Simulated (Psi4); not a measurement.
# BHBrCl (SMILES ClBBr): wB97M-D3(BJ)/6-31G, part 2 of 2

Psi4 1.11. Earlier steps stand in the parts before.

## (3) A single-point energy at wB97M-D3(BJ)/6-31G (IEF-PCM chlorobenzene)

Input file job.py:

```python
import psi4

psi4.set_memory('1600 MB')
psi4.set_num_threads(1)
psi4.core.set_output_file('psi4.out', False)

m = psi4.geometry("""
Cl    -1.581100    -0.566000     0.167500
B     -0.009700     0.106300    -0.098000
Br     1.529300    -0.664800     0.696100
H      0.116900     1.064300    -0.785900
symmetry c1
""")

psi4.set_options({
    'basis': '6-31G',
    'scf_type': 'pk',
    'pcm': True,
})
psi4.pcm_helper("""
  Units = Angstrom
  Medium {
    SolverType = IEFPCM
    Solvent = Chlorobenzene
  }
  Cavity {
    Type = GePol
    RadiiSet = UFF
    Scaling = False
    Area = 0.5
    Mode = Implicit
  }
""")

e_tot, wfn = psi4.energy('WB97M-D3BJ', molecule=m, return_wfn=True)
print(f'WB97M-D3BJ energy: {e_tot:.10f} Eh')
for k, v in sorted(psi4.core.scalar_variables().items()):
    print(f'{k:45s} {v:18.10f}')
```

The run is started by

```bash
$ python job.py
```

psi4.out:

```text
PCM or DDX continuum solvation does not make use of molecular symmetry: further calculations in C1 point group.

   => Loading Basis Set <=

    Name: 6-31G
    Role: ORBITAL
    Keyword: BASIS

   => WB97M-D3BJ: Empirical Dispersion <=

        s6 =       1.000000
        s8 =       0.390800
        a1 =       0.566000
        a2 =       3.128000

         ---------------------------------------------------------
                                   SCF
                              RKS Reference
                        1 Threads,   1525 MiB Core
         ---------------------------------------------------------

  ==> Geometry <==

    Molecular point group: c1
    Full point group: C1

    Geometry (in Angstrom), charge = 0, multiplicity = 1:

       Center              X                  Y                   Z               Mass
    ------------   -----------------  -----------------  -----------------  -----------------
         CL          -2.100634078339    -0.009908169807    -0.300485337548    34.968852682000
         B           -0.529234078339     0.662391830193    -0.565985337548    11.009305360000
         BR           1.009765921661    -0.108708169807     0.228114662452    78.918337600000
         H           -0.402634078339     1.620391830193    -1.253885337548     1.007825032230

  Running in c1 symmetry.

  Rotational constants: A =      1.44064  B =      0.06822  C =      0.06514 [cm^-1]
  Rotational constants: A =  43189.37945  B =   2045.18657  C =   1952.71772 [MHz]
  Nuclear repulsion =  187.288101137380011

  Charge       = 0
  Multiplicity = 1
  Electrons    = 58
  Nalpha       = 29
  Nbeta        = 29

  ==> Algorithm <==

  SCF Algorithm Type is PK.
  DIIS enabled.
  MOM disabled.
  Fractional occupation disabled.
  Guess Type is SAD.
  Energy threshold   = 1.00e-06
  Density threshold  = 1.00e-06
  Integral threshold = 1.00e-12

  ==> Primary Basis <==

  Basis Set: 6-31G
    Blend: 6-31G
    Number of shells: 25
    Number of basis functions: 53
    Number of Cartesian functions: 53
    Spherical Harmonics?: false
    Max angular momentum: 2

  ==> DFT Potential <==

   => LibXC <=

    Version 7.1.2

   => Composite Functional: WB97M-D3BJ <=

    wB97M-V with D3(BJ) instead of VV10 dispersion

    Deriv               =              1
    GGA                 =           TRUE
    Meta                =           TRUE

    Exchange Hybrid     =           TRUE
    MP2 Hybrid          =          FALSE

   => Exchange-Correlation Functionals <=

    1.0000   wB97M-V exchange-correlation functional

   => Exact (HF) Exchange <=

    0.8500            HF,LR [omega = 0.3000]
    0.1500               HF

   => LibXC Density Thresholds  <==

    XC_HYB_MGGA_XC_WB97M_V:  1.00E-13

   => Molecular Quadrature <=

    Radial Scheme          =       TREUTLER
    Pruning Scheme         =           NONE
    Nuclear Scheme         =       TREUTLER

    Blocking Scheme        =         OCTREE
    BS radius alpha        =              1
    Pruning alpha          =              1
    Radial Points          =             75
    Spherical Points       =            302
    Total Points           =          84076
    Total Blocks           =            689
    Max Points             =            254
    Max Functions          =             52
    Weights Tolerance      =       1.00E-15

  **PSI4:PCMSOLVER Interface Active**

-----------------------------------------------------------------------
   PCMSolver: An Open Source API for the Polarizable Continuum Model
                   PCMSolver undefined+0c386ac

 Source repository:
 Documentation:
 PCMSolver initialized on: Tuesday, 08 December 2026 08:17 PM
-----------------------------------------------------------------------

~~~~~~~~~~ PCMSolver ~~~~~~~~~~
Using CODATA 2010 set of constants.
Input parsing done API-side
========== Cavity
Atomic radii set:
Cavity type: GePol
Average tesserae area = 0.5 Ang^2
Solvent probe radius = 2.805 Ang
Number of spheres = 4 [initial = 4; added = 0]
Number of finite elements = 310 (0 pruned)
Number of irreducible finite elements = 310
============ Spheres list (in Angstrom)
 Sphere   on   Radius   Alpha       X            Y            Z
-------- ---- -------- ------- -----------  -----------  -----------
   1      Cl    1.9735   1.00     -2.100634     -0.009908     -0.300485
   2      B    2.0415   1.00     -0.529234     0.662392     -0.565985
   3      Br    2.0945   1.00     1.009766     -0.108708     0.228115
   4      H    1.4430   1.00     -0.402634     1.620392     -1.253885
========== Static solver
Solver Type: IEFPCM, isotropic
PCM matrix hermitivitized
============ Medium
Medium initialized from solvent built-in data.
Solvent name:          Chlorobenzene
Static  permittivity = 5.62
Optical permittivity = 2.32
Solvent radius =       2.81 Ang
.... Inside
Green's function type: vacuum
.... Outside
Green's function type: uniform dielectric
Permittivity = 5.621

  ==> Integral Setup <==

  Using in-core PK algorithm.
   Calculation information:
      Number of atoms:                   4
      Number of AO shells:              25
      Number of primitives:             86
      Number of atomic orbitals:        53
      Number of basis functions:        53

      Integral cutoff                 1.00e-12
      Number of threads:                 1

  Performing in-core PK
  Using 3073788 doubles for integral storage.
  We computed 45235 shell quartets total.
  Whereas there are 52975 unique shell quartets.

  Computing range-separated integrals for PK
  We computed 45235 wK shell quartets total.
  Whereas there are 52975 wK unique shell quartets.

  ==> DiskJK: Disk-Based J/K Matrices <==

    J tasked:                  Yes
    K tasked:                  Yes
    wK tasked:                 Yes
    Omega:               3.000E-01
    Memory [MiB]:              926
    Schwarz Cutoff:          1E-12

  Cached 100.0% of DFT collocation blocks in 0.212 [GiB].

  Minimum eigenvalue in the overlap matrix is 1.1399872449E-03.
  Reciprocal condition number of the overlap matrix is 2.5434197455E-04.
    Using symmetric orthogonalization.

  ==> Pre-Iterations <==

  SCF Guess: Superposition of Atomic Densities via on-the-fly atomic UHF (no occupation information).

   -------------------------
    Irrep   Nso     Nmo
   -------------------------
     A         53      53
   -------------------------
    Total      53      53
   -------------------------

  ==> Iterations <==

                        Total Energy        Delta E     RMS |[F,P]|

   @RKS iter SAD: -3057.85268794636795   -3.05785e+03   0.00000e+00
   @RKS iter   1: -3059.25674213957063   -1.40405e+00   2.74842e-02 DIIS/ADIIS
   @RKS iter   2: -3059.38485870646809   -1.28117e-01   1.98264e-02 DIIS/ADIIS
   @RKS iter   3: -3059.51834264239278   -1.33484e-01   8.75929e-04 DIIS/ADIIS
   @RKS iter   4: -3059.51897141486052   -6.28772e-04   1.39855e-04 DIIS/ADIIS
   @RKS iter   5: -3059.51901959593670   -4.81811e-05   2.90731e-05 DIIS
   @RKS iter   6: -3059.51902424622813   -4.65029e-06   9.21557e-06 DIIS
   @RKS iter   7: -3059.51902459993926   -3.53711e-07   2.94375e-06 DIIS
   @RKS iter   8: -3059.51902464887416   -4.89349e-08   4.46008e-07 DIIS
  Energy and wave function converged.

  ==> Post-Iterations <==

   Electrons on quadrature grid:
      Ntotal   =   58.0000121940 ; deviation = 1.219e-05

    Orbital Energies [Eh]
    ---------------------

    Doubly Occupied:

       1A   -483.461622     2A   -101.886095     3A    -62.784293
       4A    -56.475971     5A    -56.473859     6A    -56.473107
       7A     -9.670467     8A     -8.879238     9A     -7.373688
      10A     -7.367861    11A     -7.365394    12A     -7.021815
      13A     -6.664554    14A     -6.656103    15A     -6.653259
      16A     -2.721329    17A     -2.718707    18A     -2.716845
      19A     -2.709868    20A     -2.709760    21A     -1.002235
      22A     -0.925060    23A     -0.631187    24A     -0.539135
      25A     -0.515765    26A     -0.480616    27A     -0.419183
      28A     -0.414003    29A     -0.399256

    Virtual:

      30A      0.012942    31A      0.128962    32A      0.190987
      33A      0.256827    34A      0.311319    35A      0.404925
      36A      0.405237    37A      0.410103    38A      0.482860
      39A      0.508788    40A      0.514089    41A      0.522365
      42A      0.566966    43A      0.597112    44A      0.677536
      45A      0.790400    46A      1.050077    47A      3.445457
      48A      4.007053    49A      4.011870    50A      4.012095
      51A      4.034122    52A      4.046715    53A     67.954705

    Final Occupation by Irrep:
              A
    DOCC [    29 ]
    NA   [    29 ]
    NB   [    29 ]

  @RKS Final Energy: -3059.51902464887416

   => Energetics <=

    Nuclear Repulsion Energy =            187.2881011373800106
    One-Electron Energy =               -4624.3223484894479043
    Two-Electron Energy =                1475.4753268575641414
    DFT Exchange-Correlation Energy =     -97.9542915831833767
    Empirical Dispersion Energy =          -0.0036722224126656
    VV10 Nonlocal Energy =                  0.0000000000000000
    PCM Polarization Energy =              -0.0021403487745579
    Total Energy =                      -3059.5190246488741650

Computation Completed

Properties will be evaluated at   0.000000,   0.000000,   0.000000 [a0]

Properties computed using the SCF density matrix

 Multipole Moments:

 ------------------------------------------------------------------------------------
     Multipole            Electronic (a.u.)      Nuclear  (a.u.)        Total (a.u.)
 ------------------------------------------------------------------------------------

 L = 1.  Multiply by 2.5417464519 to convert [e a0] to [Debye]
 Dipole X            :          6.5443378           -6.4586616            0.0856762
 Dipole Y            :         -1.4976750            1.8124857            0.3148108
 Dipole Z            :          2.0633026           -2.2828828           -0.2195803
 Magnitude           :                                                    0.3932705

 ------------------------------------------------------------------------------------

	total time  =          5 seconds =       0.08 minutes
```

The script printed:

```text
WB97M-D3BJ energy: -3059.5190246489 Eh
CURRENT ENERGY                                  -3059.5190246489
CURRENT REFERENCE ENERGY                        -3059.5190246489
DD SOLVATION ENERGY                                 0.0000000000
DFT FUNCTIONAL TOTAL ENERGY                     -3059.5132120777
DFT TOTAL ENERGY                                -3059.5168843001
DFT VV10 ENERGY                                     0.0000000000
DFT XC ENERGY                                     -97.9542915832
DISPERSION CORRECTION ENERGY                       -0.0036722224
GRID ELECTRONS ALPHA                               29.0000060970
GRID ELECTRONS BETA                                29.0000060970
GRID ELECTRONS TOTAL                               58.0000121940
NUCLEAR REPULSION ENERGY                          187.2881011374
ONE-ELECTRON ENERGY                             -4624.3223484894
PCM POLARIZATION ENERGY                            -0.0021403488
PE ENERGY                                           0.0000000000
SCF ITERATION ENERGY                            -3059.5190246489
SCF ITERATIONS                                      8.0000000000
SCF TOTAL ENERGY                                -3059.5190246489
TWO-ELECTRON ENERGY                              1475.4753268576
WB97M-D3BJ DISPERSION CORRECTION ENERGY            -0.0036722224
XC GRID RADIAL POINTS                              75.0000000000
XC GRID SPHERICAL POINTS                          302.0000000000
XC GRID TOTAL POINTS                            84076.0000000000
```

Wall time 5.7 s (1 thread of INTEL XEON PLATINUM 8581C at 2.30GHz (Emerald Rapids), shared host); peak memory 0.48 GiB.

## (4) Outcome

What follows sums up all 2 parts.

Level: wB97M-D3(BJ)/6-31G.

| quantity | value |
| --- | --- |
| gas phase: total energy | -3059.51709 Eh |
| gas phase: dipole moment | 0.80 D |
| gas phase: HOMO energy | -10.98 eV |
| gas phase: LUMO energy | 0.10 eV |
| gas phase: HOMO–LUMO gap | 11.07 eV |
| gas phase: dispersion energy | -9.64 kJ/mol |
| IEF-PCM, chlorobenzene: total energy | -3059.51902 Eh |
| IEF-PCM, chlorobenzene: dipole moment | 1.00 D |
| IEF-PCM, chlorobenzene: HOMO energy | -10.86 eV |
| IEF-PCM, chlorobenzene: LUMO energy | 0.35 eV |
| IEF-PCM, chlorobenzene: HOMO–LUMO gap | 11.22 eV |
| IEF-PCM, chlorobenzene: dispersion energy | -9.64 kJ/mol |
| IEF-PCM, chlorobenzene: solvent term in the energy | -5.6 kJ/mol |
| energy change from gas to solvent at fixed shape | -0.053 eV |

The solvent model (IEF-PCM, chlorobenzene) lowers the energy by 0.05 eV (−1.2 kcal/mol) at the same shape. It holds the electrostatic part alone, without cavity or dispersion terms.
